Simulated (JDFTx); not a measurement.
# FeSi2 (Linzhiite) (P4/mmm) in JDFTx: reference runs

Reference runs on FeSi2 (Linzhiite): the cell as given.

Everything below comes from runs of JDFTx 1.7.0 (patched build). Logs are shortened: lines on timing, memory, paths and dates and some standing lists are left out, and cuts for length are marked. The log counts tension as positive stress, the text compression.

### 1 The crystal as given

The structure is tetragonal, space group P4/mmm (No. 123). Conventional cell: a = 2.684 Å, b = 2.684 Å, c = 5.128 Å, α = 90.00°, β = 90.00°, γ = 90.00°. Fe (site symmetry 4/mmm) is surrounded by 8 Si at 2.35 Å and 4 Fe at 2.68 Å. Around Si (site symmetry 4mm) lie 4 Fe at 2.35 Å and 5 Si at 2.36 to 2.68 Å.

### 2 Single point, PBEsol, collinear spin, ferromagnetic start

The input, FeSi2.in:

```
lattice \
    5.0720249185     0.0000000000     0.0000000000 \
    0.0000000000     5.0720249185     0.0000000000 \
    0.0000000000     0.0000000000     9.6905155671
coords-type Lattice
ion Fe     0.0000000000     0.0000000000     0.0000000000 1
ion Si     0.5000000000     0.5000000000     0.7300000000 1
ion Si     0.5000000000     0.5000000000     0.2700000000 1

ion-species pseudo/Fe.upf
ion-species pseudo/Si.upf
elec-cutoff 45 360
elec-ex-corr gga-PBEsol
kpoint-folding 10 10 5
elec-smearing Fermi 0.0018374661
elec-n-bands 20
spintype z-spin
initial-magnetic-moments Fe 3
elec-initial-magnetization 3 no
electronic-SCF nIterations 100 energyDiffThreshold 1e-09
electronic-minimize nIterations 30 energyDiffThreshold 1e-7
converge-empty-states yes
forces-output-coords Cartesian

dump-name run.$VAR
dump End Ecomponents EigStats BandEigs Kpoints Forces Stress
```

Potentials or basis: PseudoDojo-SR-PBEsol-0.4.1-standard with smoothed tails.

Command:

```sh
$ jdftx -c 1 -i FeSi2.in -o FeSi2.out
```

The log of the run:

```text
*************** JDFTx 1.7.0 (patched build) ***************

Input parsed successfully to the following command list (including defaults):
[... the input with its defaults ...]

---------- Setting up symmetries ----------

Found 16 point-group symmetries of the bravais lattice
Found 16 space-group symmetries with basis
Applied RMS atom displacement 0 bohrs to make symmetries exact.

---------- Initializing the Grid ----------
R =
[      5.07202            0            0  ]
[            0      5.07202            0  ]
[            0            0      9.69052  ]
unit cell volume = 249.293
G =
[    1.23879          0          0  ]
[          0    1.23879          0  ]
[          0          0   0.648385  ]
Minimum fftbox size, Smin = [  44  44  84  ]
Chosen fftbox size, S = [  48  48  84  ]

---------- Initializing tighter grid for wavefunction operations ----------
R =
[      5.07202            0            0  ]
[            0      5.07202            0  ]
[            0            0      9.69052  ]
unit cell volume = 249.293
G =
[    1.23879          0          0  ]
[          0    1.23879          0  ]
[          0          0   0.648385  ]
Minimum fftbox size, Smin = [  32  32  60  ]
Chosen fftbox size, S = [  32  32  60  ]

---------- Exchange Correlation functional ----------
Initalized PBEsol GGA exchange.
Initalized PBEsol GGA correlation.

---------- Setting up pseudopotentials ----------
Width of ionic core gaussian charges (only for fluid interactions / plotting) set to 0

Reading pseudopotential file 'pseudo/Fe.upf':
  'Fe' pseudopotential, 'PBESOL' functional
  Generated using ONCVPSP code by D. R. Hamann
  16 valence electrons, 4 orbitals, 6 projectors, 1001 radial grid points, with lMax = 2
    3S    l: 0   occupation:  2.0   eigenvalue: -3.445850
    3P    l: 1   occupation:  6.0   eigenvalue: -2.202177
    3D    l: 2   occupation:  6.0   eigenvalue: -0.276701
    4S    l: 0   occupation:  2.0   eigenvalue: -0.195171
  Core radius for overlap checks: 1.56 bohrs.

Reading pseudopotential file 'pseudo/Si.upf':
  'Si' pseudopotential, 'PBESOL' functional
  Generated using ONCVPSP code by D. R. Hamann
  4 valence electrons, 2 orbitals, 6 projectors, 1001 radial grid points, with lMax = 2
    3S    l: 0   occupation:  2.0   eigenvalue: -0.395742
    3P    l: 1   occupation:  2.0   eigenvalue: -0.149099
  Core radius for overlap checks: 1.86 bohrs.

Initialized 2 species with 3 total atoms.

Folded 1 k-points by 10x10x5 to 500 k-points.

---------- Setting up k-points, bands, fillings ----------
Reduced to 63 k-points under symmetry.
Computing the number of bands and number of electrons
Calculating initial fillings.
nElectrons:  24.000000   nBands: 20   nStates: 126

----- Setting up reduced wavefunction bases (one per k-point) -----
average nbasis = 3594.230 , ideal nbasis = 3594.367

---------- Setting up ewald sum ----------
Optimum gaussian width for ewald sums = 2.090707 bohr.
Real space sum over 1089 unit cells with max indices [  5  5  4  ]
Reciprocal space sum over 2299 terms with max indices [  5  5  9  ]

---------- Allocating electronic variables ----------
Initializing wave functions:  linear combination of atomic orbitals
Note: number of bands (20) exceeds available atomic orbitals (18)
Fe (M=3) pseudo-atom majority spin occupations:   s ( 1 0.5 )  p ( 3 )  d ( 5 )
Fe (M=3) pseudo-atom minority spin occupations:   s ( 1 0 )  p ( 3 )  d ( 2.5 )
Si pseudo-atom occupations:   s ( 2 )  p ( 2 )
	FillingsUpdate:  mu: +1.622763911  nElectrons: 24.000000  magneticMoment: [ Abs: 0.14416  Tot: +0.14404 ]
LCAOMinimize: Iter:   0  F: -120.4467767293383815  |grad|_K:  7.656e-03  alpha:  1.000e+00
	FillingsUpdate:  mu: +1.607659655  nElectrons: 24.000000  magneticMoment: [ Abs: 0.12573  Tot: +0.12557 ]
LCAOMinimize: Iter:   1  F: -120.6072190091772853  |grad|_K:  8.385e-03  alpha:  4.623e-02  linmin: -4.073e-02  cgtest:  8.675e-01
LCAOMinimize: 	Wrong curvature in test step, increasing alphaT to 1.386922e-01.
[... 46 lines of inner loops ...]
LCAOMinimize: Iter:  19  F: -129.6670484397492089  |grad|_K:  4.025e-06  alpha:  8.826e-01  linmin:  3.877e-04  cgtest:  7.351e-03
	FillingsUpdate:  mu: +0.576681494  nElectrons: 24.000000  magneticMoment: [ Abs: 0.29916  Tot: +0.25025 ]
LCAOMinimize: Iter:  20  F: -129.6670485096176151  |grad|_K:  7.535e-07  alpha:  1.711e-01  linmin: -9.985e-04  cgtest:  1.573e-02
LCAOMinimize: Converged (|Delta F|<1.000000e-06 for 2 iters).

-------- Electronic minimization -----------
Will mix electronic density at each iteration.
	FillingsUpdate:  mu: +0.576681494  nElectrons: 24.000000  magneticMoment: [ Abs: 0.29916  Tot: +0.25025 ]
	FillingsUpdate:  mu: +0.562426573  nElectrons: 24.000000  magneticMoment: [ Abs: 0.29916  Tot: +0.25025 ]
SCF: Cycle:  0   F: -129.697114499369093   dF: -3.007e-02   |Residual|: 4.143e-01   |deigs|: 1.987e-01
	FillingsUpdate:  mu: +0.456961510  nElectrons: 24.000000  magneticMoment: [ Abs: 0.20566  Tot: +0.17017 ]
SCF: Cycle:  1   F: -129.070614686928167   dF: +6.265e-01   |Residual|: 5.520e-01   |deigs|: 1.011e-01
	FillingsUpdate:  mu: +0.539256623  nElectrons: 24.000000  magneticMoment: [ Abs: 0.17618  Tot: +0.15164 ]
SCF: Cycle:  2   F: -129.854060028486515   dF: -7.834e-01   |Residual|: 1.489e-01   |deigs|: 7.551e-02
	FillingsUpdate:  mu: +0.526209341  nElectrons: 24.000000  magneticMoment: [ Abs: 0.10260  Tot: +0.09220 ]
SCF: Cycle:  3   F: -129.876674755473772   dF: -2.261e-02   |Residual|: 3.200e-02   |deigs|: 1.199e-02
	FillingsUpdate:  mu: +0.523638181  nElectrons: 24.000000  magneticMoment: [ Abs: 0.08765  Tot: +0.06818 ]
SCF: Cycle:  4   F: -129.877387236069865   dF: -7.125e-04   |Residual|: 6.850e-03   |deigs|: 2.207e-03
	FillingsUpdate:  mu: +0.523699696  nElectrons: 24.000000  magneticMoment: [ Abs: 0.08427  Tot: +0.06241 ]
SCF: Cycle:  5   F: -129.877399124831811   dF: -1.189e-05   |Residual|: 2.474e-03   |deigs|: 3.249e-04
	FillingsUpdate:  mu: +0.523859415  nElectrons: 24.000000  magneticMoment: [ Abs: 0.08040  Tot: +0.06044 ]
SCF: Cycle:  6   F: -129.877402593571219   dF: -3.469e-06   |Residual|: 7.970e-04   |deigs|: 2.362e-04
	FillingsUpdate:  mu: +0.523900131  nElectrons: 24.000000  magneticMoment: [ Abs: 0.07820  Tot: +0.05901 ]
SCF: Cycle:  7   F: -129.877403266918890   dF: -6.733e-07   |Residual|: 4.958e-04   |deigs|: 1.207e-04
	FillingsUpdate:  mu: +0.523928459  nElectrons: 24.000000  magneticMoment: [ Abs: 0.07644  Tot: +0.05774 ]
SCF: Cycle:  8   F: -129.877403526030037   dF: -2.591e-07   |Residual|: 3.979e-04   |deigs|: 1.266e-04
	FillingsUpdate:  mu: +0.523942959  nElectrons: 24.000000  magneticMoment: [ Abs: 0.07441  Tot: +0.05612 ]
SCF: Cycle:  9   F: -129.877403627921069   dF: -1.019e-07   |Residual|: 3.428e-04   |deigs|: 1.120e-04
	FillingsUpdate:  mu: +0.523961655  nElectrons: 24.000000  magneticMoment: [ Abs: 0.06820  Tot: +0.05119 ]
SCF: Cycle: 10   F: -129.877403781731431   dF: -1.538e-07   |Residual|: 2.498e-04   |deigs|: 3.124e-04
	FillingsUpdate:  mu: +0.523980586  nElectrons: 24.000000  magneticMoment: [ Abs: 0.06103  Tot: +0.04557 ]
SCF: Cycle: 11   F: -129.877403902911112   dF: -1.212e-07   |Residual|: 1.872e-04   |deigs|: 2.574e-04
	FillingsUpdate:  mu: +0.524000326  nElectrons: 24.000000  magneticMoment: [ Abs: 0.04944  Tot: +0.03658 ]
SCF: Cycle: 12   F: -129.877404016085308   dF: -1.132e-07   |Residual|: 7.404e-05   |deigs|: 2.049e-04
	FillingsUpdate:  mu: +0.524004969  nElectrons: 24.000000  magneticMoment: [ Abs: 0.04512  Tot: +0.03335 ]
SCF: Cycle: 13   F: -129.877404045771243   dF: -2.969e-08   |Residual|: 4.446e-05   |deigs|: 7.053e-05
	FillingsUpdate:  mu: +0.524008875  nElectrons: 24.000000  magneticMoment: [ Abs: 0.04142  Tot: +0.03063 ]
SCF: Cycle: 14   F: -129.877404065278654   dF: -1.951e-08   |Residual|: 2.859e-05   |deigs|: 6.657e-05
	FillingsUpdate:  mu: +0.524014359  nElectrons: 24.000000  magneticMoment: [ Abs: 0.03749  Tot: +0.02778 ]
SCF: Cycle: 15   F: -129.877404079063751   dF: -1.379e-08   |Residual|: 1.683e-05   |deigs|: 8.220e-05
	FillingsUpdate:  mu: +0.524015348  nElectrons: 24.000000  magneticMoment: [ Abs: 0.03579  Tot: +0.02655 ]
SCF: Cycle: 16   F: -129.877404084114744   dF: -5.051e-09   |Residual|: 1.338e-05   |deigs|: 3.402e-05
	FillingsUpdate:  mu: +0.524018144  nElectrons: 24.000000  magneticMoment: [ Abs: 0.03389  Tot: +0.02516 ]
SCF: Cycle: 17   F: -129.877404088707721   dF: -4.593e-09   |Residual|: 1.305e-05   |deigs|: 5.623e-05
	FillingsUpdate:  mu: +0.524019849  nElectrons: 24.000000  magneticMoment: [ Abs: 0.03172  Tot: +0.02358 ]
SCF: Cycle: 18   F: -129.877404091782381   dF: -3.075e-09   |Residual|: 7.112e-06   |deigs|: 3.275e-05
	FillingsUpdate:  mu: +0.524021866  nElectrons: 24.000000  magneticMoment: [ Abs: 0.02960  Tot: +0.02203 ]
SCF: Cycle: 19   F: -129.877404093833633   dF: -2.051e-09   |Residual|: 4.738e-06   |deigs|: 2.562e-05
	FillingsUpdate:  mu: +0.524021869  nElectrons: 24.000000  magneticMoment: [ Abs: 0.02922  Tot: +0.02174 ]
SCF: Cycle: 20   F: -129.877404094550599   dF: -7.170e-10   |Residual|: 3.924e-06   |deigs|: 8.380e-06
	FillingsUpdate:  mu: +0.524023240  nElectrons: 24.000000  magneticMoment: [ Abs: 0.02785  Tot: +0.02073 ]
SCF: Cycle: 21   F: -129.877404095496701   dF: -9.461e-10   |Residual|: 2.105e-06   |deigs|: 2.194e-05
SCF: Converged (|Delta E|<1.000000e-09 for 2 iters).

Setting wave functions to eigenvectors of Hamiltonian
Converging empty states (this may take a while): |deigs|: 7.847e-04

# Stress tensor in Cartesian coordinates [Eh/a0^3]:
[  3.80248e-05            0            0  ]
[            0  3.80248e-05            0  ]
[            0            0  9.93087e-05  ]

# Ionic positions in lattice coordinates:
ion Fe   0.000000000000000   0.000000000000000   0.000000000000000 1
ion Si   0.500000000000000   0.500000000000000   0.730000000000000 1
ion Si   0.500000000000000   0.500000000000000   0.270000000000000 1

# Forces in Cartesian coordinates:
force Fe  -0.000000000000000  -0.000000000000000   0.000000000000000 1
force Si  -0.000000000000000   0.000000000000000  -0.004704926905647 1
force Si  -0.000000000000000   0.000000000000000   0.004704926905646 1

# Energy components:
   Eewald =      -69.3865497297215228
       EH =       56.4520646637560404
     Eloc =     -154.9074189916951241
      Enl =       -5.7764186264050634
      Exc =      -20.8724710886792053
 Exc_core =        3.8571133342292616
       KE =       60.7566339021465183
-------------------------------------
     Etot =     -129.8770465363691073
       TS =        0.0003575591275989
-------------------------------------
        F =     -129.8774040954967006

IonicMinimize: Iter:   0  F: -129.877404095496701  |grad|_K:  2.218e-03
IonicMinimize: None of the convergence criteria satisfied after 0 iterations.

#--- Lowdin population analysis ---
# oxidation-state Fe +0.289
# magnetic-moments Fe +0.023
# oxidation-state Si +0.021 +0.021
# magnetic-moments Si -0.001 -0.001

Dumping 'run.eigStats' ...
	eMin: -2.667454 at state 1 ( [ +0.000000 +0.000000 +0.200000 ] spin 1 )
	HOMO: +0.523842 at state 114 ( [ +0.300000 +0.500000 +0.000000 ] spin -1 )
	mu  : +0.524023
	LUMO: +0.524184 at state 121 ( [ +0.400000 +0.500000 +0.200000 ] spin -1 )
	eMax: +0.996139 at state 23 ( [ +0.100000 +0.200000 +0.400000 ] spin 1 )
	HOMO-LUMO gap: +0.000342
	Optical gap  : +0.011460 at state 111 ( [ +0.300000 +0.400000 +0.000000 ] spin -1 )
Done!
```

It took 6.6 min on 1 thread of Intel Xeon Platinum 8488C (Sapphire Rapids), shared host; peak memory 0.57 GiB.

What came out:

```
Free energy            : -3534.1442 eV
Pressure               : -1.7 GPa
Largest force          : 0.242 eV/Å
Band gap on the k mesh : none (metal or under the smearing width)
Net moment             : 0.02 μB per cell
Absolute moment        : 0.03 μB per cell
Site moments           : Fe +0.02; Si -0.00 μB
```

Forces on the atoms (eV/Å):
```
Fe   0.000  0.000  0.000
Si   0.000  0.000 -0.242
Si   0.000  0.000  0.242
```

Levels at points of the mesh, in eV from the Fermi level:
Spin up:
| k point | band 9 | band 10 | band 11 | band 12 | band 13 | band 14 | band 15 | band 16 |
| --- | --- | --- | --- | --- | --- | --- | --- | --- |
| (0.00, 0.00, 0.00) | -1.66 | -1.52 | -1.52 | -0.62 | 4.55 | 4.55 | 6.43 | 7.18 |
| (0.00, 0.50, 0.00) | -3.83 | -3.21 | -2.08 | -1.10 | 0.10 | 1.45 | 2.29 | 7.92 |
| (0.50, 0.50, 0.00) | -4.45 | -3.18 | -2.26 | 0.13 | 0.41 | 2.60 | 3.00 | 3.00 |
Spin down:
| k point | band 10 | band 11 | band 12 | band 13 | band 14 | band 15 |
| --- | --- | --- | --- | --- | --- | --- |
| (0.00, 0.00, 0.00) | -1.50 | -1.50 | -0.60 | 4.55 | 4.55 | 6.43 |
| (0.00, 0.50, 0.00) | -3.19 | -2.07 | -1.08 | 0.13 | 1.46 | 2.31 |
| (0.50, 0.50, 0.00) | -3.18 | -2.25 | 0.18 | 0.41 | 2.61 | 3.00 |

Caveat: the starting moments collapsed, and a magnetic state may lie lower.
